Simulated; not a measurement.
# Hg2I: one candidate structure, part 3 of 3

Where does Hg2I go from the start given, anti-rutile type (P4_2/mnm, No. 136)?

DFT PBE, scalar-relativistic, plane waves, PAW. Earlier steps stand in the parts before.

## Step 4: The relaxation

input.yaml reads:

```yaml
crystal:
  lattice:
    - [7.5625697947, 0.0, 0.0]
    - [0.0, 7.5625697947, 0.0]
    - [0.0, 0.0, 5.2771949458]
  atoms:
    - { symbol: Hg, position: [0.3082128224, 0.3082128224, 0.0] }
    - { symbol: Hg, position: [0.1917871776, 0.8082128224, 0.5] }
    - { symbol: Hg, position: [0.6917871776, 0.6917871776, 0.0] }
    - { symbol: Hg, position: [0.8082128224, 0.1917871776, 0.5] }
    - { symbol: I, position: [0.0, 0.0, 0.0] }
    - { symbol: I, position: [0.5, 0.5, 0.5] }
basis:
  ecutwfc: 420
kpoints:
  mp_grid: { grid: [6, 6, 8] }
hamiltonian:
  xc: pbe
scf:
  occupations: { method: gaussian, width: 0.1 }
output:
  forces: true
  stress: true
  eigenvalues: true
relax:
  adjacent_minimum: "off"
  f_tol: 0.01
  max_steps: 80
  cell: { stress_tol: 0.05 }
```

Run with:

```bash
> dft run input.yaml --threads 1 --pin off --max-ram 2560MiB --backend cpu --events-out ev --progress --plain --runs-dir out
```

What it wrote:

```text
Warning: RAYON_NUM_THREADS=1 ignored (pool sized by the plan → 1); use --threads N
Engine: dft, aarch64-unknown-linux-gnu
Pseudopotentials: kind: paw
Pseudopotential: Hg, paw, valence charge 20, recommended cutoff 420 eV (normal), Hg.paw
Pseudopotential: I, paw, valence charge 17, recommended cutoff 420 eV (normal), I.paw
Functional definition: PBE
  parameter kappa = 0.804
  parameter beta = 0.06672455060314922
  exchange = pbe_x(kappa = kappa, mu = beta*pi^2/3)
  correlation = pbe_c(beta = beta)
Crystal: 6 atoms, lattice volume = 301.816 Å³
Basis set: ecut = 420 eV, 5913 PW (Γ), exchange–correlation on 108×108×72 points (8 copies of the dense FFT grid, shifted against one another)
Bands: 69, of which v1, the nominal top of the filled ones, is band 57 counted from 1 (56 counted from 0)
Symmetry: 16 space group operations
Space group: P42/mnm (ITA 136), of the structure as read, at distance tolerance 6.7e-5 Å
k-points: 50 of 288
Non-local potential: Hg, projectors of the file, l = 0: 3, l = 1: 2, l = 2: 2, l = 3: 1
Non-local potential: I, projectors of the file, l = 0: 2, l = 1: 2, l = 2: 2, l = 3: 2
PAW form: soft (Blöchl's): semilocal exchange-correlation on the pseudo side does not see the compensation charge
PAW one-centre angular grid: Hg, 590 points (default); XC on 64 Gauss nodes
PAW one-centre angular grid: I, 590 points (default); XC on 64 Gauss nodes
Initial density: superposition of atomic densities (neutral atoms: chi_scale 0, normalization atom), corrected by the library's trained network
Initial wavefunctions: pseudopotential atomic-orbital guess
Functional: x = pbe(κ = 0.804, μ = 0.2195149727645171), c = pbe(β = 0.06672455060314922)
SCF iter   1: F=—  HF=-70279.048213 eV  |F-HF|=—  |Δ(HF+E_count)|=         —  Δρ=1.97e-3  dr2=2.65e-2  ethr=1.77e-3  ⟨swp⟩=7.6  Hψ=13469  notcnv=0  defer=70
preconditioner: auto → LDOS  [metal: Δε(μ)=0.020 eV  Ē_g=9.192 eV  σ=0.100 eV  W_gap=0.11  n_scr=62 (ndim 8)  ℏωp=16.8 eV  f_vac=0.323  D(μ)=5.57/eV (n_scr^D=30)  β→1.0]
SCF iter   2: F=—  HF=-70279.049040 eV  |F-HF|=—  |Δ(HF+E_count)|=   8.27e-4  Δρ=1.34e-3  dr2=8.51e-3  ethr=2.33e-5  ⟨swp⟩=2.0  Hψ=5475  notcnv=0  defer=97
SCF iter   3: F=—  HF=-70279.048065 eV  |F-HF|=—  |Δ(HF+E_count)|=   9.75e-4  Δρ=1.01e-3  dr2=5.45e-3  ethr=7.47e-6  ⟨swp⟩=2.0  Hψ=5890  notcnv=0  defer=97
SCF iter   4: F=—  HF=-70279.046328 eV  |F-HF|=—  |Δ(HF+E_count)|=   1.74e-3  Δρ=1.87e-4  dr2=1.72e-4  ethr=4.78e-6  ⟨swp⟩=2.0  Hψ=4696  notcnv=0  defer=97
SCF iter   5: F=—  HF=-70279.046325 eV  |F-HF|=—  |Δ(HF+E_count)|=   3.01e-6  Δρ=3.23e-5  dr2=3.27e-6  ethr=1.51e-7  ⟨swp⟩=2.2  Hψ=5518  notcnv=0  defer=97
SCF iter   6: F=—  HF=-70279.046581 eV  |F-HF|=—  |Δ(HF+E_count)|=   2.56e-4  Δρ=8.77e-6  dr2=2.06e-7  ethr=2.87e-9  ⟨swp⟩=2.0  Hψ=5902  notcnv=0  defer=97
SCF iter   7: F=-70279.046581 eV  HF=-70279.046581 eV  |F-HF|=3.41e-8  |Δ(HF+E_count)|=   8.06e-8  Δρ=3.74e-6  dr2=4.83e-8  ethr=8.77e-11  ⟨swp⟩=12.8  Hψ=17654  notcnv=0
SCF 1 converged in 7 iterations: F = -70279.046581 eV  dr2 = 4.83e-8
relax step   1: F+E_penalty+E_count = -70279.04658135 eV  Δ(F+E_penalty+E_count) = +0.000e0 eV  max|allowed force component| = 1.007e-2 eV/Å  Δτ_max = 0.0000 Å  P = -0.045 GPa  Ω = 301.816 Å³  (7 SCF iters, dr2 threshold 1.00e-7 eV, accepted)
[... from here on, the SCF cycles and remarks between the steps are left out ...]
relax step   2: F+E_penalty+E_count = -70279.04820381 eV  Δ(F+E_penalty+E_count) = -1.622e-3 eV  max|allowed force component| = 7.439e-3 eV/Å  Δτ_max = 0.0007 Å  P = -0.035 GPa  Ω = 301.138 Å³  energy of the carried Pulay correction = +8.900e-5 eV  (6 SCF iters, dr2 threshold 3.75e-8 eV, accepted)
relax step   3: F+E_penalty+E_count = -70279.07046930 eV  Δ(F+E_penalty+E_count) = -2.227e-2 eV  max|allowed force component| = 2.275e-2 eV/Å  Δτ_max = 0.0616 Å  P = +0.059 GPa  Ω = 291.490 Å³  energy of the carried Pulay correction = +1.393e-3 eV  (8 SCF iters, dr2 threshold 3.12e-8 eV, accepted)
relax step   4: F+E_penalty+E_count = -70279.09901571 eV  Δ(F+E_penalty+E_count) = -2.855e-2 eV  max|allowed force component| = 2.267e-3 eV/Å  Δτ_max = 0.1093 Å  P = +0.021 GPa  Ω = 284.163 Å³  energy of the carried Pulay correction = +2.433e-3 eV  (8 SCF iters, dr2 threshold 6.67e-8 eV, accepted)
relax step   5: F+E_penalty+E_count = -70279.21253486 eV  Δ(F+E_penalty+E_count) = -1.135e-1 eV  max|allowed force component| = 1.709e-2 eV/Å  Δτ_max = 0.0868 Å  P = -0.091 GPa  Ω = 275.196 Å³  energy of the carried Pulay correction = +3.768e-3 eV  (8 SCF iters, dr2 threshold 1.33e-7 eV, accepted)
relax step   6: F+E_penalty+E_count = -70279.52020067 eV  Δ(F+E_penalty+E_count) = -3.077e-1 eV  max|allowed force component| = 1.704e-3 eV/Å  Δτ_max = 0.0577 Å  P = -0.205 GPa  Ω = 264.493 Å³  energy of the carried Pulay correction = +5.459e-3 eV  (6 SCF iters, dr2 threshold 6.00e-7 eV, accepted)
relax step   7: F+E_penalty+E_count = -70279.72453717 eV  Δ(F+E_penalty+E_count) = -2.043e-1 eV  max|allowed force component| = 1.891e-1 eV/Å  Δτ_max = 0.0422 Å  P = +0.075 GPa  Ω = 250.755 Å³  energy of the carried Pulay correction = +7.805e-3 eV  (6 SCF iters, dr2 threshold 6.00e-7 eV, accepted)
relax step   8: F+E_penalty+E_count = -70279.35349484 eV  Δ(F+E_penalty+E_count) = +3.710e-1 eV  max|allowed force component| = 8.848e-1 eV/Å  Δτ_max = 0.1913 Å  P = +0.607 GPa  Ω = 245.828 Å³  energy of the carried Pulay correction = +8.699e-3 eV  (7 SCF iters, dr2 threshold 6.00e-7 eV, rejected (line search))
relax step   9: F+E_penalty+E_count = -70279.73416178 eV  Δ(F+E_penalty+E_count) = -9.625e-3 eV  max|allowed force component| = 5.118e-2 eV/Å  Δτ_max = 0.0410 Å  P = -0.185 GPa  Ω = 252.915 Å³  energy of the carried Pulay correction = +7.422e-3 eV  (10 SCF iters, accepted)
relax step  10: F+E_penalty+E_count = -70279.73832915 eV  Δ(F+E_penalty+E_count) = -4.167e-3 eV  max|allowed force component| = 4.717e-3 eV/Å  Δτ_max = 0.0089 Å  P = -0.064 GPa  Ω = 250.236 Å³  energy of the carried Pulay correction = +7.898e-3 eV  (5 SCF iters, dr2 threshold 2.45e-7 eV, accepted)
relax step  11: F+E_penalty+E_count = -70279.73919590 eV  Δ(F+E_penalty+E_count) = -8.667e-4 eV  max|allowed force component| = 1.917e-3 eV/Å  Δτ_max = 0.0002 Å  P = +0.040 GPa  Ω = 249.860 Å³  energy of the carried Pulay correction = +7.965e-3 eV  (4 SCF iters, dr2 threshold 2.20e-7 eV, accepted)
relax step  12: F+E_penalty+E_count = -70279.73917878 eV  Δ(F+E_penalty+E_count) = +1.712e-5 eV  max|allowed force component| = 2.708e-4 eV/Å  Δτ_max = 0.0005 Å  P = -0.005 GPa  Ω = 250.245 Å³  energy of the carried Pulay correction = +7.896e-3 eV  (4 SCF iters, dr2 threshold 1.38e-8 eV, accepted)
relax step  13: F+E_penalty+E_count = -70279.90026409 eV  Δ(F+E_penalty+E_count) = -1.611e-1 eV  max|allowed force component| = 7.865e-4 eV/Å  Δτ_max = 0.0000 Å  P = +1.008 GPa  Ω = 250.245 Å³  stress off target by 2.93e0 GPa  SCF on the basis re-selected at this cell (its energy is not comparable with the rows above)  (8 SCF iters)
relax step  14: F+E_penalty+E_count = -70280.00843564 eV  Δ(F+E_penalty+E_count) = -1.082e-1 eV  max|allowed force component| = 4.556e-3 eV/Å  Δτ_max = 0.0014 Å  P = +0.707 GPa  Ω = 256.139 Å³  energy of the carried Pulay correction = -9.064e-4 eV  (5 SCF iters, dr2 threshold 6.00e-7 eV, accepted)
relax step  15: F+E_penalty+E_count = -70280.10764623 eV  Δ(F+E_penalty+E_count) = -9.921e-2 eV  max|allowed force component| = 1.275e-2 eV/Å  Δτ_max = 0.0033 Å  P = +0.448 GPa  Ω = 264.029 Å³  energy of the carried Pulay correction = -2.081e-3 eV  (5 SCF iters, dr2 threshold 6.00e-7 eV, accepted)
relax step  16: F+E_penalty+E_count = -70280.16174008 eV  Δ(F+E_penalty+E_count) = -5.409e-2 eV  max|allowed force component| = 1.249e-2 eV/Å  Δτ_max = 0.0007 Å  P = +0.162 GPa  Ω = 273.663 Å³  energy of the carried Pulay correction = -3.479e-3 eV  (5 SCF iters, dr2 threshold 6.00e-7 eV, accepted)
relax step  17: F+E_penalty+E_count = -70280.17204082 eV  Δ(F+E_penalty+E_count) = -1.030e-2 eV  max|allowed force component| = 4.578e-2 eV/Å  Δτ_max = 0.0112 Å  P = +0.220 GPa  Ω = 277.979 Å³  energy of the carried Pulay correction = -4.047e-3 eV  (5 SCF iters, dr2 threshold 6.00e-7 eV, accepted)
relax step  18: F+E_penalty+E_count = -70280.17564082 eV  Δ(F+E_penalty+E_count) = -3.600e-3 eV  max|allowed force component| = 1.451e-2 eV/Å  Δτ_max = 0.0100 Å  P = -0.030 GPa  Ω = 281.446 Å³  energy of the carried Pulay correction = -4.562e-3 eV  (5 SCF iters, dr2 threshold 2.76e-7 eV, accepted)
relax step  19: F+E_penalty+E_count = -70280.17586663 eV  Δ(F+E_penalty+E_count) = -2.258e-4 eV  max|allowed force component| = 5.770e-4 eV/Å  Δτ_max = 0.0024 Å  P = +0.001 GPa  Ω = 280.790 Å³  energy of the carried Pulay correction = -4.468e-3 eV  (5 SCF iters, dr2 threshold 1.32e-8 eV, accepted)
relax step  20: F+E_penalty+E_count = -70280.18983671 eV  Δ(F+E_penalty+E_count) = -1.397e-2 eV  max|allowed force component| = 7.965e-4 eV/Å  Δτ_max = 0.0000 Å  P = +0.107 GPa  Ω = 280.790 Å³  stress off target by 2.93e-1 GPa  SCF on the basis re-selected at this cell (its energy is not comparable with the rows above)  (8 SCF iters)
relax step  21: F+E_penalty+E_count = -70280.19550706 eV  Δ(F+E_penalty+E_count) = -5.670e-3 eV  max|allowed force component| = 1.928e-4 eV/Å  Δτ_max = 0.0006 Å  P = +0.048 GPa  Ω = 285.295 Å³  energy of the carried Pulay correction = -6.196e-4 eV  (5 SCF iters, dr2 threshold 2.15e-7 eV, accepted)
relax step  22: F+E_penalty+E_count = -70280.19784499 eV  Δ(F+E_penalty+E_count) = -2.338e-3 eV  max|allowed force component| = 1.080e-4 eV/Å  Δτ_max = 0.0011 Å  P = +0.015 GPa  Ω = 290.080 Å³  energy of the carried Pulay correction = -1.264e-3 eV  (6 SCF iters, dr2 threshold 5.99e-8 eV, accepted)
relax step  23: F+E_penalty+E_count = -70280.19784190 eV  Δ(F+E_penalty+E_count) = +3.087e-6 eV  max|allowed force component| = 1.381e-4 eV/Å  Δτ_max = 0.0003 Å  P = +0.003 GPa  Ω = 291.586 Å³  energy of the carried Pulay correction = -1.465e-3 eV  (8 SCF iters, accepted)
relax step  24: F+E_penalty+E_count = -70280.19905407 eV  Δ(F+E_penalty+E_count) = -1.212e-3 eV  max|allowed force component| = 1.215e-4 eV/Å  Δτ_max = 0.0000 Å  P = -0.002 GPa  Ω = 291.586 Å³  stress off target by 1.99e-3 GPa  SCF on the basis re-selected at this cell (its energy is not comparable with the rows above)  (7 SCF iters)
basis re-selected at this cell: Δ(F+E_penalty+E_count) = -1.212e-3 eV, ΔP = -0.004 GPa vs the last step (what re-selecting the basis moved, of the pressure what is left beyond the Pulay correction that the steps carried, after the strain that the cell walked since its last selection, with what the two solves' SCF thresholds leave and, on support functions, any second-order correction that the steps lacked; it is no measure of the basis error at this ecutwfc). This SCF's stress stands 1.99e-3 GPa from its target on what of the cell is left free (relax.cell.stress_tol is 5.00e-2 GPa) and its largest allowed force component is 1.21e-4 eV/Å (relax.f_tol is 1.00e-2 eV/Å): within both
SCF converged after 7 iterations
Free energy (F): -70280.199054 eV
Harris-Foulkes:  -70280.199054 eV  (|F-HF|=8.73e-11)
Internal energy: -70280.199054 eV  (E = F + TS)
E sigma→0 (E₀):  -70280.199054 eV
Fermi energy:    4.804591 eV
--- Per-component energies (eV) ---
  E_band       = -3133.858814
  E_kinetic    = 2793.923932
  E_local      = -19811.985356  (includes V_loc(G=0)·N_el)
  E_nonlocal   = 108.347253
  E_hartree    = 8842.086148
  E_xc         = -1134.906955
  E_vxc        = -1301.423120  (∫ρ·V_xc dr)
  E_paw        = -49413.207570  (= ΣΔE_a)
  E_vpaw       = -2606.897784  (= ΣTr[D̂ρ^β])
  E_aug_tail   = 0.003686  (compensation charges beyond the density's cutoff)
  E_ewald      = -11664.460193
  E_smearing   = -0.000000  (= −TS)
  E_closure    = 0.000000  (closes the sum)
  Σ components = -70280.199054   (vs F -70280.199054, Δ=0.00e0)
--- Forces (eV/Å), atoms counted from 1 ---
  atom   1  Hg    -0.00012149    -0.00012149     0.00000000
  atom   2  Hg     0.00012149    -0.00012149    -0.00000000
  atom   3  Hg     0.00012149     0.00012149    -0.00000000
  atom   4  Hg    -0.00012149     0.00012149     0.00000000
  atom   5  I     -0.00000000    -0.00000000    -0.00000000
  atom   6  I     -0.00000000    -0.00000000     0.00000000
  max |Σ_I F_I| component: 2.08e-17 eV/Å
--- Stress (GPa, compression-positive) ---
       -0.001986       0.000000      -0.000000
        0.000000      -0.001986       0.000000
       -0.000000       0.000000      -0.001653
  P = ⅓ Tr σ = -0.0019 GPa (-0.019 kbar)
--- Band table (eV; the first three rows and the last of 50) ---
  k-point 0: bands = ["-109.6218", "-109.6218", "-109.6196", "-109.6196", "-58.1471", "-58.1471", "-58.0865", "-58.0865", "-58.0570", "-58.0570", "-58.0521", "-58.0521", "-58.0459", "-58.0459", "-58.0410", "-58.0410", "-40.4299", "-40.4299", "-40.3677", "-40.3677", "-40.3673", "-40.3673", "-40.1810", "-40.1810", "-40.1809", "-40.1809", "-7.9177", "-7.8707", "-2.3287", "-2.3244", "-1.9322", "-1.9084", "-1.9084", "-1.8340", "-1.4795", "-1.4767", "-1.4707", "-1.4707", "-1.4418", "-1.4418", "-1.3772", "-1.3278", "-1.3154", "-1.3154", "-1.1951", "-1.1917", "-1.1658", "-1.1658", "0.5873", "0.8392", "0.8392", "0.9363", "1.9942", "2.7200", "2.7200", "2.7751", "6.2169", "6.2169", "7.0266", "7.8721", "7.9930", "8.0932", "8.3785", "8.6489", "8.6489", "8.8646", "8.8646", "9.0982", "10.8351"]
[... 3 lines left out ...]
--- Relaxed structure (21 steps of the walk, 20 accepted, 3 SCFs on fresh bases) ---
  F+E_penalty+E_count = -70280.19905407 eV   max|allowed force component| = 1.215e-4 eV/Å   (the final SCF, on the basis selected at the relaxed cell)
  cell:  # Å, volume = 291.5860 Å³
    - [6.1050758713608, 8.685388105460499e-34, 4.207203583591521e-33]
    - [6.5140410790953735e-34, 6.1050758713608, 1.6827939454329715e-33]
    - [1.2690852377238887e-33, 1.1742611234986951e-33, 7.823201997657599]
  atoms:
    - { symbol: Hg, position: [0.3386159072835565, 0.3386159072835565, -4.470814580850164e-34] }
    - { symbol: Hg, position: [0.16138409271644347, 0.8386159072835564, 0.5] }
    - { symbol: Hg, position: [0.6613840927164434, 0.6613840927164434, -5.722487665625247e-34] }
    - { symbol: Hg, position: [0.8386159072835564, 0.16138409271644347, 0.5] }
    - { symbol: I, position: [1.5435551283914205e-18, 5.244742270617924e-19, -9.664118859861764e-34] }
    - { symbol: I, position: [0.5, 0.5, 0.5] }
```

Run time: 18 min. Hardware: 1 thread of Arm Neoverse V2, shared host; peak memory 0.99 GiB.

Step by step:

```
step  E - E(step 1) (eV/cell)  largest force component (eV/Å)  pressure (GPa)  volume (Å³)
   1                   0.0000                          0.0101           -0.04       301.82
   2                  -0.0016                          0.0074           -0.03       301.14
   3                  -0.0239                          0.0227            0.06       291.49
   4                  -0.0524                          0.0023            0.02       284.16
   5                  -0.1660                          0.0171           -0.09       275.20
   6                  -0.4736                          0.0017           -0.21       264.49
   7                  -0.6780                          0.1891            0.07       250.75
   8                  -0.3069                          0.8848            0.61       245.83
   9                  -0.6876                          0.0512           -0.18       252.91
  10                  -0.6917                          0.0047           -0.06       250.24
  11                  -0.6926                          0.0019            0.04       249.86
  12                  -0.6926                          0.0003            0.00       250.25
  13                  -0.8537                          0.0008            1.01       250.25
  14                  -0.9619                          0.0046            0.71       256.14
  15                  -1.0611                          0.0128            0.45       264.03
  16                  -1.1152                          0.0125            0.16       273.66
  17                  -1.1255                          0.0458            0.22       277.98
  18                  -1.1291                          0.0145           -0.03       281.45
  19                  -1.1293                          0.0006            0.00       280.79
  20                  -1.1433                          0.0008            0.11       280.79
  21                  -1.1489                          0.0002            0.05       285.29
  22                  -1.1513                          0.0001            0.01       290.08
  23                  -1.1513                          0.0001            0.00       291.59
  24                  -1.1525                          0.0001            0.00       291.59
```

Step 1 is the start. Steps 13, 20, 24 each repeat the geometry before them on a plane-wave basis chosen anew, so the energy can jump there without any move. Step 8 was tried and not accepted.

|  | before | after | change |
| --- | --- | --- | --- |
| a (Å) | 7.563 | 6.105 | -19.3 % |
| b (Å) | 7.563 | 6.105 | -19.3 % |
| c (Å) | 5.277 | 7.823 | +48.2 % |
| volume (Å³/atom) | 50.30 | 48.60 | -3.4 % |
| shortest distance (Å) | 3.296 | 2.787 | -15.5 % |
| space group (0.01 Å) | P4_2/mnm | P4_2/mnm | same |

The run keeps the 16 symmetry operations of the start, so it could not have lowered the symmetry.

## Step 5: Results

What follows sums up all 3 parts. Changes of volume or cell count from the first structure of part 1.

Formation energies count from the elements, computed with the same settings in runs not shown here.

```
                          quantity                                                                      value
                              cell  a = 6.105 Å, b = 6.105 Å, c = 7.823 Å, α = 90.00°, β = 90.00°, γ = 90.00°
                       space group                                                         P4_2/mnm (No. 136)
                            volume                                                              48.60 Å³/atom
                   gap on the mesh                                                               none (metal)
formation energy from the elements                                                             -0.102 eV/atom
```

**Reading.** The space group stayed P4_2/mnm, and from the first guess the volume went from 32.83 to 48.60 Å³/atom. With -0.10 eV/atom it lies under the elements, which doesn't yet make it stable against other compounds of them. Spin-orbit coupling is left out for Hg, I.
